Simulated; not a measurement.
# C3H12NaO3 radical: energies up the ladder

An exercise on one series of results from a longer session: the logs are not shown, and one member is left open.

Computed with an electronic-structure code (the levels named in each step, unless a step's input says otherwise).

### The starting structure

Bond lengths (14 of 18 bonds, heavy atoms first): C1–O2 1.441 Å, C3–O4 1.441 Å, C5–O6 1.439 Å, O2–Na7 2.596 Å, O4–Na7 2.538 Å, O6–Na7 2.664 Å, C1–H8 1.092 Å, C1–H9 1.088 Å, C1–H10 1.076 Å, O2–H11 1.015 Å, C3–H12 1.092 Å, C3–H13 1.090 Å, C3–H14 1.079 Å, O4–H15 1.012 Å. Angles (14 of 30 angles, heavy atoms first): C1–O2–Na7 146.1°, C3–O4–Na7 145.0°, C5–O6–Na7 142.3°, O2–Na7–O4 120.2°, O2–Na7–O6 119.5°, O4–Na7–O6 120.3°, C1–O2–H11 114.3°, Na7–O2–H11 99.5°, O2–C1–H8 114.3°, O2–C1–H9 114.2°, O2–C1–H10 103.6°, C3–O4–H15 114.1°, Na7–O4–H15 100.8°, O4–C3–H12 114.1°.

Coordinates:

```xyz
19

C    -3.3668   -1.3446    1.2641
O    -1.9903   -0.9243    1.3426
C     1.0973    3.2937    1.5854
O     1.2179    2.1067    0.7769
C     2.0454   -1.7554   -2.8534
O     0.8669   -1.2900   -2.1716
Na    0.0680   -0.0313    0.0368
H    -4.0495   -0.7681    1.8910
H    -3.5310   -2.3865    1.5305
H    -3.6190   -1.1959    0.2283
H    -1.5640   -1.0607    2.2537
H     1.1571    4.2261    1.0210
H     1.8401    3.3794    2.3778
H     0.1166    3.1947    2.0240
H     2.1024    2.0251    0.2913
H     2.1476   -1.3937   -3.8795
H     2.1304   -2.8380   -2.9173
H     2.8492   -1.3655   -2.2481
H     0.0383   -1.7012   -2.5369
```

The first run:

Contents of input.yaml:

```yaml
crystal:
  periodic: [false, false, false]
  atoms:
    - { symbol: C, position_ang: [-3.36678, -1.34464, 1.26406] }
    - { symbol: O, position_ang: [-1.99026, -0.92431, 1.34262] }
    - { symbol: C, position_ang: [1.09728, 3.29368, 1.58539] }
    - { symbol: O, position_ang: [1.2179, 2.10668, 0.77685] }
    - { symbol: C, position_ang: [2.04542, -1.75543, -2.85344] }
    - { symbol: O, position_ang: [0.86687, -1.28999, -2.17162] }
    - { symbol: Na, position_ang: [0.06804, -0.03133, 0.03681] }
    - { symbol: H, position_ang: [-4.04954, -0.76806, 1.89105] }
    - { symbol: H, position_ang: [-3.531, -2.3865, 1.53045] }
    - { symbol: H, position_ang: [-3.61898, -1.19585, 0.22827] }
    - { symbol: H, position_ang: [-1.56397, -1.06074, 2.25369] }
    - { symbol: H, position_ang: [1.15706, 4.22611, 1.02098] }
    - { symbol: H, position_ang: [1.8401, 3.37942, 2.37784] }
    - { symbol: H, position_ang: [0.11662, 3.19472, 2.02404] }
    - { symbol: H, position_ang: [2.10244, 2.0251, 0.2913] }
    - { symbol: H, position_ang: [2.14762, -1.39369, -3.87952] }
    - { symbol: H, position_ang: [2.13039, -2.83798, -2.91728] }
    - { symbol: H, position_ang: [2.84924, -1.36554, -2.24815] }
    - { symbol: H, position_ang: [0.03834, -1.7012, -2.53689] }
magnetization:
  spin_polarized: true
  initial_magnetization: 1
basis:
  gaussian: { orbitals: def2-SVP }
hamiltonian:
  xc: pbe
  dispersion: d4
relax:
  f_tol: 0.03
  max_steps: 200
```

Command:

```bash
$ dft run input.yaml --threads 8 --pin off --max-ram 22528MiB --backend cpu --events-out ev --progress --plain --runs-dir out
```

Steps of the session up to this table: A rough first relaxation, PBE-D4/def2-SVP; Relaxation, PBE0-D4/def2-TZVP; Relaxation, PBE0-D4/def2-SVP; Frequencies, PBE0-D4/def2-SVP; Single point, PBE-D4/def2-TZVPP; Single point, r2SCAN-D4/def2-TZVPP; Single point, B3LYP-D4/def2-TZVPP; Single point, wB97M-V/def2-TZVPP; Single point, B2PLYP/def2-TZVPP; Single point, PBE0-D4/def2-TZVPP; Single point, LDA/def2-TZVPP; Single point, PBE0-D4/def2-SVP; Single point, PBE-D4/def2-SVP; The cation of multiplicity 1 at the same geometry, PBE0-D4/def2-TZVPP; The cation of multiplicity 1 at the same geometry, PBE-D4/def2-TZVPP; The cation of multiplicity 1 at the same geometry, r2SCAN-D4/def2-TZVPP; The cation of multiplicity 1 at the same geometry, B3LYP-D4/def2-TZVPP; The cation of multiplicity 1 at the same geometry, wB97M-V/def2-TZVPP; The cation of multiplicity 1 at the same geometry, B2PLYP/def2-TZVPP.

One of the session's tables, all rows but one given; the rest of the session is left out.

It belongs to the step «Vertical ionisation energy». 

```
               level  vertical ionisation energy (eV)
  PBE0-D4/def2-TZVPP                            3.545
   PBE-D4/def2-TZVPP                            3.684
r2SCAN-D4/def2-TZVPP                            3.499
 B3LYP-D4/def2-TZVPP                            3.632
  wB97M-V/def2-TZVPP                            3.219
   B2PLYP/def2-TZVPP                                ?
```

Q: Estimate the row for B2PLYP/def2-TZVPP from the others.

As computed: vertical ionisation energy (eV): 3.394. In the column «vertical ionisation energy (eV)» it lies between wB97M-V/def2-TZVPP (3.219) and r2SCAN-D4/def2-TZVPP (3.499).

Timing: 19 timed runs behind this (inputs of 19 atoms) needed 3.3 s to 5.9 min of wall time each (median 16 s), on 8 threads of Arm Neoverse N1. Among them: PBE-D4/def2-SVP single point, 3.3 s; LDA/def2-TZVPP single point, 5.7 s; PBE0-D4/def2-TZVPP single point, 16 s; B2PLYP/def2-TZVPP single point, 28 s; PBE0-D4/def2-SVP relaxation, 61 s; PBE0-D4/def2-SVP vibrational analysis, 5.9 min. This isn't a like-for-like benchmark. The hosts were shared with other jobs. The program was a development build.
